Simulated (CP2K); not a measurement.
# TiNH2Cl3 (SMILES [NH2][Ti]([Cl])([Cl])[Cl]): BLYP-D3(BJ)/DZVP-MOLOPT-SR-GTH (core potential)

Aim: the vertical singlet–triplet gap of TiNH2Cl3 at BLYP-D3(BJ)/DZVP-MOLOPT-SR-GTH (core potential), from 2 runs. 

The results are computed with CP2K 2026.2.

1 further run of the same task is left out (set aside as unsound or not needed). Runs told in other sessions of the task aren't counted.

### Step 1. The structure to begin with

The species is TiNH2Cl3 (7 atoms), meant as a singlet with charge 0. SMILES: `[NH2][Ti]([Cl])([Cl])[Cl]`. The shape is that of a PBE0-D4/def2-TZVP optimisation.

Bond lengths: N1–Ti2 1.838 Å, Ti2–Cl3 2.181 Å, Ti2–Cl4 2.192 Å, Ti2–Cl5 2.181 Å, N1–H6 1.012 Å, N1–H7 1.012 Å. Angles: N1–Ti2–Cl3 107.1°, N1–Ti2–Cl4 109.3°, N1–Ti2–Cl5 107.2°, Cl3–Ti2–Cl4 109.6°, Cl3–Ti2–Cl5 114.1°, Cl4–Ti2–Cl5 109.4°, Ti2–N1–H6 124.2°, Ti2–N1–H7 124.2°, H6–N1–H7 111.5°.

### Step 2. The energy at BLYP-D3(BJ)/DZVP-MOLOPT-SR-GTH (core potential)

File molecule.inp:

```
&global
  project molecule
  run_type ENERGY
  print_level MEDIUM
&end global

&force_eval
  method QUICKSTEP
  &dft
    basis_set_file_name BASIS_MOLOPT
    potential_file_name GTH_POTENTIALS
    &qs
      method GPW
      eps_default 1.0E-10
    &end qs
    &mgrid
      cutoff 400
      rel_cutoff 50
      ngrids 4
    &end mgrid
    &poisson
      periodic NONE
      poisson_solver MULTIPOLE
    &end poisson
    &scf
      scf_guess ATOMIC
      eps_scf 1.0E-06
      max_scf 30
      &ot
        minimizer DIIS
        preconditioner FULL_SINGLE_INVERSE
      &end ot
      &outer_scf
        eps_scf 1.0E-06
        max_scf 10
      &end outer_scf
    &end scf
    &xc
      &xc_functional BLYP
      &end xc_functional
      &vdw_potential
        potential_type PAIR_POTENTIAL
        &pair_potential
          type DFTD3(BJ)
          parameter_file_name dftd3.dat
          reference_functional BLYP
          r_cutoff 15
        &end pair_potential
      &end vdw_potential
    &end xc
    &print
      &moments
        periodic F
        reference COM
        max_moment 1
      &end moments
      &mo_cubes
        nlumo 1
        nhomo -1
        write_cube F
      &end mo_cubes
      &hirshfeld OFF
      &end hirshfeld
    &end print
  &end dft
  &subsys
    &cell
      abc 10.1 10 10.5
      periodic NONE
    &end cell
    &coord
      N      4.012450     5.597600     6.075050
      Ti     5.104850     4.844700     4.802850
      Cl     6.611350     3.675900     5.861650
      Cl     3.917450     3.523300     3.519150
      Cl     5.921150     6.476700     3.607450
      H      3.488650     6.452700     5.941150
      H      3.827150     5.186900     6.980850
    &end coord
    &kind N
      basis_set DZVP-MOLOPT-SR-GTH-q5
      potential GTH-BLYP-q5
    &end kind
    &kind Ti
      basis_set DZVP-MOLOPT-SR-GTH-q12
      potential GTH-BLYP-q12
    &end kind
    &kind Cl
      basis_set DZVP-MOLOPT-SR-GTH-q7
      potential GTH-BLYP-q7
    &end kind
    &kind H
      basis_set DZVP-MOLOPT-SR-GTH-q1
      potential GTH-BLYP-q1
    &end kind
  &end subsys
&end force_eval
```

Launch:

```sh
$ OMP_NUM_THREADS=1 cp2k.psmp -i molecule.inp -o molecule.out
```

Standard output:

```text
CP2K| version string:                                       CP2K version 2026.2
[...]
 GLOBAL| Method name                                                        CP2K
[...]
 GLOBAL| Run type                                                         ENERGY
[...]
 DFT| Spin restricted Kohn-Sham (RKS) calculation                            RKS
 DFT| Multiplicity                                                             1
[...]
 DFT| Charge                                                                   0
[...]
 FUNCTIONAL| BECKE88:
 FUNCTIONAL| LYP:
[...]
 QS| Method:                                                                 GPW
[...]
 QS| Density cutoff [a.u.]:                                                200.0
[...]
 QS| Relative density cutoff [a.u.]:                                        25.0
[...]
                             - Atoms:                                          7
[...]
                             - Spherical basis functions:                     88
[...]
 Number of electrons:                                                         40
[...]
     1 OT DIIS     0.80E-01    0.9     0.14156935      -111.9456155994 -1.12E+02
[...]
    12 OT DIIS     0.80E-01    0.9     0.00000070      -114.3196428242 -6.04E-11
  *** SCF run converged in    12 steps ***
[...]
  Overlap energy of the core charge distribution:               0.00000017885801
  Self energy of the core charge distribution:               -235.79273468439465
  Core Hamiltonian energy:                                     58.80219501688406
  Hartree energy:                                              81.84716231498041
  Exchange-correlation energy:                                -19.15574090263908
  Dispersion energy:                                           -0.02052474786149
  Total energy:                                              -114.31964282417272
[...]
                     Mulliken Population Analysis
 #  Atom  Element  Kind  Atomic population                           Net charge
       1     N        1          5.321314                             -0.321314
       2     Ti       2         11.265068                              0.734932
       3     Cl       3          7.212485                             -0.212485
       4     Cl       3          7.224421                             -0.224421
       5     Cl       3          7.212312                             -0.212312
       6     H        4          0.882092                              0.117908
       7     H        4          0.882307                              0.117693
 # Total charge                             40.000000                  0.000000
[...]
  Dipole moment [Debye]
    X= -0.1449294E+01 Y=  0.1275399E+01 Z=  0.2043931E+01  Total=      2.8115387
[...]
 HOMO - LUMO gap [eV] :    3.047281
 ENERGY| Total FORCE_EVAL ( QS ) energy [hartree]           -114.319642824172718
[...]
```

Run time: 40 s. Hardware: 1 thread of Arm Neoverse V1, shared host; peak memory 0.84 GiB.

### Step 3. The triplet at the same level

File job.inp:

```
&GLOBAL
   PROJECT_NAME job
   RUN_TYPE ENERGY
   PRINT_LEVEL MEDIUM
&END
&FORCE_EVAL
   METHOD Quickstep
   &DFT
      BASIS_SET_FILE_NAME BASIS_MOLOPT
      POTENTIAL_FILE_NAME GTH_POTENTIALS
      MULTIPLICITY 3
      UNRESTRICTED_KOHN_SHAM T
      &QS
         METHOD GPW
         EPS_DEFAULT 1.0E-10
      &END
      # plane-wave cutoff in Ry
      &MGRID
         CUTOFF 400
         REL_CUTOFF 50
         NGRIDS 4
      &END
      # isolated system
      &POISSON
         PERIODIC NONE
         POISSON_SOLVER MULTIPOLE
      &END
      # self-consistent field
      &SCF
         SCF_GUESS ATOMIC
         EPS_SCF 1.0E-06
         MAX_SCF 40
         &OT
            MINIMIZER DIIS
            PRECONDITIONER FULL_ALL
         &END
         &OUTER_SCF
            EPS_SCF 1.0E-06
            MAX_SCF 10
         &END
      &END
      &XC
         &XC_FUNCTIONAL BLYP
         &END
         &VDW_POTENTIAL
            POTENTIAL_TYPE PAIR_POTENTIAL
            &PAIR_POTENTIAL
               TYPE DFTD3(BJ)
               PARAMETER_FILE_NAME dftd3.dat
               REFERENCE_FUNCTIONAL BLYP
               R_CUTOFF 15
            &END
         &END
      &END
      # extra output
      &PRINT
         &MOMENTS
            PERIODIC F
            REFERENCE COM
            MAX_MOMENT 1
         &END
         &MO_CUBES
            NLUMO 1
            NHOMO -1
            WRITE_CUBE F
         &END
         &HIRSHFELD OFF
         &END
      &END
   &END
   # structure
   &SUBSYS
      &CELL
         ABC 10.1 10 10.5
         PERIODIC NONE
      &END
      &COORD
         SCALED T
         N    0.39727228   0.55976000   0.57857619
         Ti   0.50543069   0.48447000   0.45741429
         Cl   0.65458911   0.36759000   0.55825238
         Cl   0.38786634   0.35233000   0.33515714
         Cl   0.58625248   0.64767000   0.34356667
         H    0.34541089   0.64527000   0.56582381
         H    0.37892574   0.51869000   0.66484286
      &END
      &KIND N
         BASIS_SET DZVP-MOLOPT-SR-GTH-q5
         POTENTIAL GTH-BLYP-q5
      &END
      &KIND Ti
         BASIS_SET DZVP-MOLOPT-SR-GTH-q12
         POTENTIAL GTH-BLYP-q12
      &END
      &KIND Cl
         BASIS_SET DZVP-MOLOPT-SR-GTH-q7
         POTENTIAL GTH-BLYP-q7
      &END
      &KIND H
         BASIS_SET DZVP-MOLOPT-SR-GTH-q1
         POTENTIAL GTH-BLYP-q1
      &END
   &END
&END
```

Launch:

```sh
$ OMP_NUM_THREADS=1 cp2k.psmp job.inp > job.out
```

Standard output, shortened:

```text
CP2K| version string:                                       CP2K version 2026.2
[...]
 GLOBAL| Method name                                                        CP2K
[...]
 GLOBAL| Run type                                                         ENERGY
[...]
 DFT| Spin unrestricted (spin-polarized) Kohn-Sham calculation               UKS
 DFT| Multiplicity                                                             3
[...]
 DFT| Charge                                                                   0
[...]
 FUNCTIONAL| BECKE88:
 FUNCTIONAL| LYP:
[...]
 QS| Method:                                                                 GPW
[...]
 QS| Density cutoff [a.u.]:                                                200.0
[...]
 QS| Relative density cutoff [a.u.]:                                        25.0
[...]
                             - Atoms:                                          7
[...]
                             - Spherical basis functions:                     88
[...]
 Number of electrons:                                                         21
[...]
     1 OT DIIS     0.15E+00    1.7     0.07376245      -112.0650575617 -1.12E+02
[...]
    14 OT DIIS     0.15E+00    1.8     0.00000094      -114.1997381495 -1.39E-09
  *** SCF run converged in    14 steps ***
[...]
  Overlap energy of the core charge distribution:               0.00000017885783
  Self energy of the core charge distribution:               -235.79273468439465
  Core Hamiltonian energy:                                     59.41499541254912
  Hartree energy:                                              81.45545324241137
  Exchange-correlation energy:                                -19.25692755111158
  Dispersion energy:                                           -0.02052474785906
  Total energy:                                              -114.19973814954693
[...]
                     Mulliken Population Analysis
 #  Atom  Element  Kind  Atomic population (alpha,beta) Net charge  Spin moment
       1     N        1         2.894422     2.290384    -0.184805     0.604038
       2     Ti       2         6.112517     5.263192     0.624291     0.849326
       3     Cl       3         3.697478     3.548330    -0.245808     0.149149
[...]
  Dipole moment [Debye]
    X= -0.3014129E+01 Y=  0.1547736E+01 Z=  0.2805413E+01  Total=      4.3989550
[...]
 HOMO - LUMO gap [eV] :    0.280760
 ENERGY| Total FORCE_EVAL ( QS ) energy [hartree]           -114.199738149546931
[...]
```

Run time: 1.7 min. Hardware: 1 thread of Arm Neoverse V1, shared host; peak memory 1.1 GiB.

### Step 4. Results

Level: BLYP-D3(BJ)/DZVP-MOLOPT-SR-GTH (core potential).

| quantity | value |
| --- | --- |
| singlet: total energy | -114.31964 Eh |
| singlet: dipole moment | 2.81 D |
| singlet: HOMO energy | -6.85 eV |
| singlet: LUMO energy | -3.80 eV |
| singlet: HOMO–LUMO gap | 3.05 eV |
| singlet: dispersion energy | -53.89 kJ/mol |
| triplet: total energy | -114.19974 Eh |
| triplet: dipole moment | 4.40 D |
| triplet: HOMO energy (highest over α and β) | -3.23 eV |
| triplet: dispersion energy | -53.89 kJ/mol |
| triplet: ⟨S²⟩ | 2.006 |
| vertical energy of the triplet above the singlet | 3.263 eV |

At this shape the triplet lies 3.26 eV (75 kcal/mol) above the singlet.
